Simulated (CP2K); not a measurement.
# C8H9F5O2 (SMILES C=C(C)CCOC(=O)C(F)(F)C(F)(F)F), step by step, part 2 of 2

CP2K 2026.2. The steps go on from the part before.

**5. Energy and gradient at PM3 (run 4)**

Contents of qs.inp:

```
&GLOBAL
   PROJECT_NAME qs
   RUN_TYPE ENERGY_FORCE
   PRINT_LEVEL MEDIUM
&END GLOBAL
&FORCE_EVAL
   METHOD QS
   &DFT
      &QS
         METHOD PM3
         EPS_DEFAULT 1.0E-10
         &SE
            &COULOMB
               CUTOFF [angstrom] 50
               RC_RANGE [angstrom] 0
            &END COULOMB
            &EXCHANGE
               CUTOFF [angstrom] 50
               RC_RANGE [angstrom] 0
            &END EXCHANGE
         &END SE
      &END QS
      &POISSON
         PERIODIC NONE
         POISSON_SOLVER ANALYTIC
      &END POISSON
      &SCF
         SCF_GUESS ATOMIC
         EPS_SCF 1.0E-06
         MAX_SCF 80
         ADDED_MOS 4
         &DIAGONALIZATION
            ALGORITHM STANDARD
         &END DIAGONALIZATION
         &MIXING
            METHOD DIRECT_P_MIXING
            ALPHA 0.4
         &END MIXING
      &END SCF
      &PRINT
         &MOMENTS
            PERIODIC F
            REFERENCE COM
            MAX_MOMENT 1
         &END MOMENTS
         &MO ON
            ENERGIES T
            OCCUPATION_NUMBERS T
            NDIGITS 6
            &EACH
               QS_SCF 0
            &END EACH
            ADD_LAST NUMERIC
         &END MO
         &HIRSHFELD OFF
         &END HIRSHFELD
      &END PRINT
   &END DFT
   &SUBSYS
      &CELL
         ABC 21.7 15.9 14.9
         PERIODIC NONE
      &END CELL
      &COORD
         C     -3.037398    -1.335627     0.293447
         C     -2.697238    -0.070377     0.112917
         C     -3.714288     1.031363     0.090477
         C     -1.285858     0.416353    -0.088263
         C     -0.228488    -0.674487    -0.096333
         O      1.045302    -0.034317    -0.308613
         C      2.089762    -0.815047    -0.404673
         O      2.132742    -2.005137    -0.333863
         C      3.368502     0.061863    -0.595963
         F      4.340462    -0.638677    -1.207843
         F      3.113002     1.142473    -1.363743
         C      3.887092     0.545723     0.783847
         F      4.953502     1.328493     0.675657
         F      2.938492     1.235943     1.421067
         F      4.212692    -0.489767     1.554597
         H     -4.067358    -1.616557     0.431627
         H     -2.326878    -2.141897     0.312487
         H     -3.688070     1.576390    -0.914550
         H     -3.497958     1.762543     0.868037
         H     -4.714848     0.640253     0.248267
         H     -1.039658     1.130473     0.702267
         H     -1.229608     0.959463    -1.035533
         H     -0.393228    -1.396247    -0.901623
         H     -0.189388    -1.209967     0.856777
      &END COORD
      &TOPOLOGY
         &CENTER_COORDINATES
         &END CENTER_COORDINATES
      &END TOPOLOGY
   &END SUBSYS
   &PRINT
      &FORCES ON
      &END FORCES
   &END PRINT
&END FORCE_EVAL
```

Run with:

```
OMP_NUM_THREADS=1 cp2k.psmp -i qs.inp -o qs.out
```

The log of the run:

```text
CP2K| version string:                                       CP2K version 2026.2
[...]
 GLOBAL| Method name                                                        CP2K
[...]
 GLOBAL| Run type                                                   ENERGY_FORCE
[...]
                             - Atoms:                                         24
[...]
                             - Spherical basis functions:                     69
[...]
 Number of electrons:                                                         88
[...]
     1 P_Mix/Diag. 0.40E+00    0.0     0.90842437      -123.9691380480 -1.24E+02
[...]
    20 DIIS/Diag.  0.71E-07    0.0     0.00000018      -142.4589036623 -1.65E-12
  *** SCF run converged in    20 steps ***
  Core-core repulsion energy [eV]:                          14814.72551427174039
  Core Hamiltonian energy [eV]:                             -6436.36149922971708
  Two-electron integral energy [eV]:                       -24509.73585276009908
  Electronic energy [eV]:                                  -18691.22942560976662
  Total energy [eV]:                                        -3876.50391133802668
  Atomic reference energy [eV]:                              3862.64880419179417
  Heat of formation [kcal/mol]:                              -319.50638637621392
[...]
 ENERGY| Total FORCE_EVAL ( QS ) energy [hartree]           -142.458903662262856
 FORCES| Atomic forces [hartree/bohr]
 FORCES|   Atom     x               y               z               |f|
 FORCES|      1 -3.03975784E-03 -2.43662835E-03  5.51550257E-04   3.93465286E-03
 FORCES|      2  1.00838352E-02  2.13776175E-02 -4.11280526E-03   2.39916950E-02
 FORCES|      3  1.19831583E-02  2.03985857E-03 -2.42761434E-02   2.71493692E-02
 FORCES|      4 -5.03255776E-03 -9.73363279E-03  1.44674096E-03   1.10527510E-02
 FORCES|      5 -2.92916897E-03  3.35846908E-03 -1.99326013E-04   4.46083806E-03
 FORCES|      6 -4.69591304E-02  1.82892395E-02  4.99716817E-03   5.06421553E-02
 FORCES|      7  4.32288637E-02  7.11198138E-03 -5.43876520E-03   4.41462921E-02
 FORCES|      8 -8.13762584E-03 -3.59765415E-02  2.55809019E-03   3.69739952E-02
 FORCES|      9 -1.07505324E-02 -5.03759656E-03 -2.09127022E-02   2.40477117E-02
 FORCES|     10  7.22842854E-03  1.80662975E-03 -1.12784193E-02   1.35172790E-02
 FORCES|     11  6.99233852E-03  2.32800318E-03 -1.04262865E-02   1.27679226E-02
 FORCES|     12 -8.93133708E-03 -2.99740937E-03  4.05190706E-03   1.02553009E-02
 FORCES|     13  1.93720638E-02  1.39537809E-02  2.41817301E-03   2.39965085E-02
[...]
```

Run time: 0.9 s. Hardware: 1 thread of Intel Xeon Platinum 8488C (Sapphire Rapids), shared host; peak memory 0.19 GiB.

**6. Energy and forces at PM3 (run 5)**

Contents of mol.inp:

```
&FORCE_EVAL
   METHOD QUICKSTEP
   &DFT
      CHARGE 0
      MULTIPLICITY 1
      &QS
         METHOD PM3
         EPS_DEFAULT 1.0E-10
         &SE
            &COULOMB
               CUTOFF [angstrom] 50
               RC_RANGE [angstrom] 0
            &END COULOMB
            &EXCHANGE
               CUTOFF [angstrom] 50
               RC_RANGE [angstrom] 0
            &END EXCHANGE
         &END SE
      &END QS
      &POISSON
         PERIODIC NONE
         POISSON_SOLVER ANALYTIC
      &END POISSON
      &SCF
         SCF_GUESS ATOMIC
         EPS_SCF 1.0E-06
         MAX_SCF 80
         ADDED_MOS 4
         &DIAGONALIZATION
            ALGORITHM STANDARD
         &END DIAGONALIZATION
         &MIXING
            METHOD DIRECT_P_MIXING
            ALPHA 0.4
         &END MIXING
      &END SCF
      &PRINT
         &MOMENTS
            PERIODIC F
            REFERENCE COM
            MAX_MOMENT 1
         &END MOMENTS
         &MO ON
            ENERGIES T
            OCCUPATION_NUMBERS T
            NDIGITS 6
            &EACH
               QS_SCF 0
            &END EACH
            ADD_LAST NUMERIC
         &END MO
         &HIRSHFELD OFF
         &END HIRSHFELD
      &END PRINT
   &END DFT
   &SUBSYS
      &CELL
         ABC [angstrom] 21.7 15.9 14.9
         PERIODIC NONE
      &END CELL
      &COORD
         C     -3.038648    -1.361601     0.341343
         C     -2.698488    -0.096351     0.160813
         C     -3.715538     1.005389     0.138373
         C     -1.287108     0.390379    -0.040367
         C     -0.229738    -0.700461    -0.048437
         O      1.044052    -0.060291    -0.260717
         C      2.088512    -0.841021    -0.356777
         O      2.131492    -2.031111    -0.285967
         C      3.367252     0.035889    -0.548067
         F      4.339212    -0.664651    -1.159947
         F      3.111752     1.116499    -1.315847
         C      3.885842     0.519749     0.831743
         F      4.952252     1.302519     0.723553
         F      2.937242     1.209969     1.468963
         F      4.211442    -0.515741     1.602493
         H     -4.068608    -1.642531     0.479523
         H     -2.328128    -2.167871     0.360383
         H     -3.688070     1.576390    -0.914550
         H     -3.499208     1.736569     0.915933
         H     -4.716098     0.614279     0.296163
         H     -1.040908     1.104499     0.750163
         H     -1.230858     0.933489    -0.987637
         H     -0.394478    -1.422221    -0.853727
         H     -0.190638    -1.235941     0.904673
      &END COORD
      &TOPOLOGY
         &CENTER_COORDINATES
         &END CENTER_COORDINATES
      &END TOPOLOGY
   &END SUBSYS
   &PRINT
      &FORCES ON
      &END FORCES
   &END PRINT
&END FORCE_EVAL

&GLOBAL
   PROJECT_NAME mol
   RUN_TYPE ENERGY_FORCE
   PRINT_LEVEL MEDIUM
&END GLOBAL
```

Run with:

```
OMP_NUM_THREADS=1 cp2k.psmp -i mol.inp -o mol.out
```

The log of the run:

```text
CP2K| version string:                                       CP2K version 2026.2
[...]
 GLOBAL| Method name                                                        CP2K
[...]
 GLOBAL| Run type                                                   ENERGY_FORCE
[...]
                             - Atoms:                                         24
[...]
                             - Spherical basis functions:                     69
[...]
 Number of electrons:                                                         88
[...]
     1 P_Mix/Diag. 0.40E+00    0.0     0.90800417      -123.9851907684 -1.24E+02
[...]
    20 DIIS/Diag.  0.71E-07    0.0     0.00000018      -142.4549817189 -3.98E-13
  *** SCF run converged in    20 steps ***
  Core-core repulsion energy [eV]:                          14812.09680443914476
  Core Hamiltonian energy [eV]:                             -6435.98825180629956
  Two-electron integral energy [eV]:                       -24505.01148492836001
  Electronic energy [eV]:                                  -18688.49399427048047
  Total energy [eV]:                                        -3876.39718983133434
  Atomic reference energy [eV]:                              3862.64880419179417
  Heat of formation [kcal/mol]:                              -317.04532977145328
[...]
 ENERGY| Total FORCE_EVAL ( QS ) energy [hartree]           -142.454981718886756
 FORCES| Atomic forces [hartree/bohr]
 FORCES|   Atom     x               y               z               |f|
 FORCES|      1 -3.09329281E-03 -2.45299506E-03  5.40983748E-04   3.98475954E-03
 FORCES|      2  9.52262846E-03  2.24899611E-02 -4.80087201E-03   2.48903028E-02
 FORCES|      3  1.27268358E-02  1.09640637E-02 -4.14015042E-02   4.46796105E-02
 FORCES|      4 -5.07866781E-03 -9.73551387E-03  1.45923965E-03   1.10771150E-02
 FORCES|      5 -2.92774951E-03  3.36039021E-03 -1.99034053E-04   4.46133995E-03
 FORCES|      6 -4.69541471E-02  1.82856514E-02  4.99716139E-03   5.06362380E-02
 FORCES|      7  4.32236086E-02  7.11721348E-03 -5.43842256E-03   4.41419473E-02
 FORCES|      8 -8.13609439E-03 -3.59795196E-02  2.55824748E-03   3.69765668E-02
 FORCES|      9 -1.07510404E-02 -5.03831156E-03 -2.09121711E-02   2.40476268E-02
 FORCES|     10  7.22928358E-03  1.80670643E-03 -1.12787376E-02   1.35180121E-02
 FORCES|     11  6.99276433E-03  2.32819456E-03 -1.04264560E-02   1.27683291E-02
 FORCES|     12 -8.93278201E-03 -2.99753560E-03  4.05074094E-03   1.02561355E-02
 FORCES|     13  1.93726345E-02  1.39540915E-02  2.41845110E-03   2.39971778E-02
[...]
```

It took 0.88 s on 1 thread of Intel Xeon Platinum 8488C (Sapphire Rapids), shared host; peak memory 0.19 GiB.

**7. Energy and forces at PM3 (run 6)**

Contents of calc.inp:

```
&GLOBAL
  PROJECT_NAME calc
  RUN_TYPE ENERGY_FORCE
  PRINT_LEVEL MEDIUM
&END

&FORCE_EVAL
  METHOD QS
  &DFT
    &QS
      METHOD PM3
      EPS_DEFAULT 1.0E-10
      &SE
        &COULOMB
          CUTOFF [angstrom] 50
          RC_RANGE [angstrom] 0
        &END
        &EXCHANGE
          CUTOFF [angstrom] 50
          RC_RANGE [angstrom] 0
        &END
      &END
    &END
    &POISSON
      PERIODIC NONE
      POISSON_SOLVER ANALYTIC
    &END
    &SCF
      SCF_GUESS ATOMIC
      EPS_SCF 1.0E-06
      MAX_SCF 80
      ADDED_MOS 4
      &DIAGONALIZATION
        ALGORITHM STANDARD
      &END
      &MIXING
        METHOD DIRECT_P_MIXING
        ALPHA 0.4
      &END
    &END
    &PRINT
      &MOMENTS
        PERIODIC F
        REFERENCE COM
        MAX_MOMENT 1
      &END
      &MO ON
        ENERGIES T
        OCCUPATION_NUMBERS T
        NDIGITS 6
        &EACH
          QS_SCF 0
        &END
        ADD_LAST NUMERIC
      &END
      &HIRSHFELD OFF
      &END
    &END
  &END
  &SUBSYS
    &CELL
      ABC 21.7 15.9 14.9
      PERIODIC NONE
    &END
    &COORD
      C     -3.041144    -1.413502     0.437047
      C     -2.700984    -0.148252     0.256517
      C     -3.718034     0.953488     0.234077
      C     -1.289604     0.338478     0.055337
      C     -0.232234    -0.752362     0.047267
      O      1.041556    -0.112192    -0.165013
      C      2.086016    -0.892922    -0.261073
      O      2.128996    -2.083012    -0.190263
      C      3.364756    -0.016012    -0.452363
      F      4.336716    -0.716552    -1.064243
      F      3.109256     1.064598    -1.220143
      C      3.883346     0.467848     0.927447
      F      4.949756     1.250618     0.819257
      F      2.934746     1.158068     1.564667
      F      4.208946    -0.567642     1.698197
      H     -4.071104    -1.694432     0.575227
      H     -2.330624    -2.219772     0.456087
      H     -3.688070     1.576390    -0.914550
      H     -3.501704     1.684668     1.011637
      H     -4.718594     0.562378     0.391867
      H     -1.043404     1.052598     0.845867
      H     -1.233354     0.881588    -0.891933
      H     -0.396974    -1.474122    -0.758023
      H     -0.193134    -1.287842     1.000377
    &END
    &TOPOLOGY
      &CENTER_COORDINATES
      &END
    &END
  &END
  &PRINT
    &FORCES ON
    &END
  &END
&END
```

Run with:

```
OMP_NUM_THREADS=1 cp2k.psmp -i calc.inp -o calc.out
```

The log of the run:

```text
CP2K| version string:                                       CP2K version 2026.2
[...]
 GLOBAL| Method name                                                        CP2K
[...]
 GLOBAL| Run type                                                   ENERGY_FORCE
[...]
                             - Atoms:                                         24
[...]
                             - Spherical basis functions:                     69
[...]
 Number of electrons:                                                         88
[...]
     1 P_Mix/Diag. 0.40E+00    0.0     0.90689989      -124.0119939901 -1.24E+02
[...]
    20 DIIS/Diag.  0.71E-07    0.0     0.00000018      -142.4417816324 -6.25E-13
  *** SCF run converged in    20 steps ***
  Core-core repulsion energy [eV]:                          14807.05981800407244
  Core Hamiltonian energy [eV]:                             -6435.15838778469333
  Two-electron integral energy [eV]:                       -24495.87885486222876
  Electronic energy [eV]:                                  -18683.09781521580953
  Total energy [eV]:                                        -3876.03799721173573
  Atomic reference energy [eV]:                              3862.64880419179417
  Heat of formation [kcal/mol]:                              -308.76215053005944
[...]
 ENERGY| Total FORCE_EVAL ( QS ) energy [hartree]           -142.441781632426171
 FORCES| Atomic forces [hartree/bohr]
 FORCES|   Atom     x               y               z               |f|
 FORCES|      1 -3.21321236E-03 -2.51484958E-03  5.16287338E-04   4.11287669E-03
 FORCES|      2  8.34991176E-03  2.49280007E-02 -6.35380081E-03   2.70462018E-02
 FORCES|      3  1.38585251E-02  2.05988628E-02 -6.05849434E-02   6.54744777E-02
 FORCES|      4 -5.15268485E-03 -9.74770285E-03  1.48761726E-03   1.11256855E-02
 FORCES|      5 -2.92173585E-03  3.36414817E-03 -1.99193085E-04   4.46023667E-03
 FORCES|      6 -4.69488635E-02  1.82777903E-02  4.99905613E-03   5.06286871E-02
 FORCES|      7  4.32164572E-02  7.12746843E-03 -5.43903875E-03   4.41366755E-02
 FORCES|      8 -8.13465376E-03 -3.59858416E-02  2.55925827E-03   3.69824714E-02
 FORCES|      9 -1.07521564E-02 -5.03824150E-03 -2.09127722E-02   2.40486338E-02
 FORCES|     10  7.23052566E-03  1.80651681E-03 -1.12789116E-02   1.35187962E-02
 FORCES|     11  6.99369655E-03  2.32759016E-03 -1.04259357E-02   1.27683046E-02
 FORCES|     12 -8.93438414E-03 -2.99651219E-03  4.04783012E-03   1.02560828E-02
 FORCES|     13  1.93731967E-02  1.39541285E-02  2.41909454E-03   2.39977180E-02
[...]
```

Wall time 0.9 s (1 thread of Intel Xeon Platinum 8488C (Sapphire Rapids), shared host); peak memory 0.19 GiB.

**8. Results**

This closing draws on all 2 parts.

```
                                             quantity            value
                             run 1, PM3: total energy    -142.44946 Eh
                            run 1, PM3: dipole moment           2.94 D
                              run 1, PM3: HOMO energy        -10.35 eV
                              run 1, PM3: LUMO energy         -0.39 eV
                            run 1, PM3: HOMO–LUMO gap          9.96 eV
run 1, PM3: heat of formation at this unrelaxed shape  -313.6 kcal/mol
                 run 1, PM3: largest force on an atom       5.363 eV/Å
                             run 2, PM3: total energy    -142.45725 Eh
                              run 2, PM3: HOMO energy        -10.34 eV
                            run 2, PM3: HOMO–LUMO gap          9.95 eV
run 2, PM3: heat of formation at this unrelaxed shape  -318.5 kcal/mol
                 run 2, PM3: largest force on an atom       2.605 eV/Å
                             run 3, PM3: total energy    -142.46000 Eh
                            run 3, PM3: dipole moment           2.95 D
run 3, PM3: heat of formation at this unrelaxed shape  -320.2 kcal/mol
                 run 3, PM3: largest force on an atom       2.604 eV/Å
                             run 4, PM3: total energy    -142.45890 Eh
                              run 4, PM3: HOMO energy        -10.33 eV
                            run 4, PM3: HOMO–LUMO gap          9.94 eV
run 4, PM3: heat of formation at this unrelaxed shape  -319.5 kcal/mol
                             run 5, PM3: total energy    -142.45498 Eh
                              run 5, PM3: HOMO energy        -10.32 eV
                            run 5, PM3: HOMO–LUMO gap          9.93 eV
run 5, PM3: heat of formation at this unrelaxed shape  -317.0 kcal/mol
                             run 6, PM3: total energy    -142.44178 Eh
                              run 6, PM3: HOMO energy        -10.30 eV
```
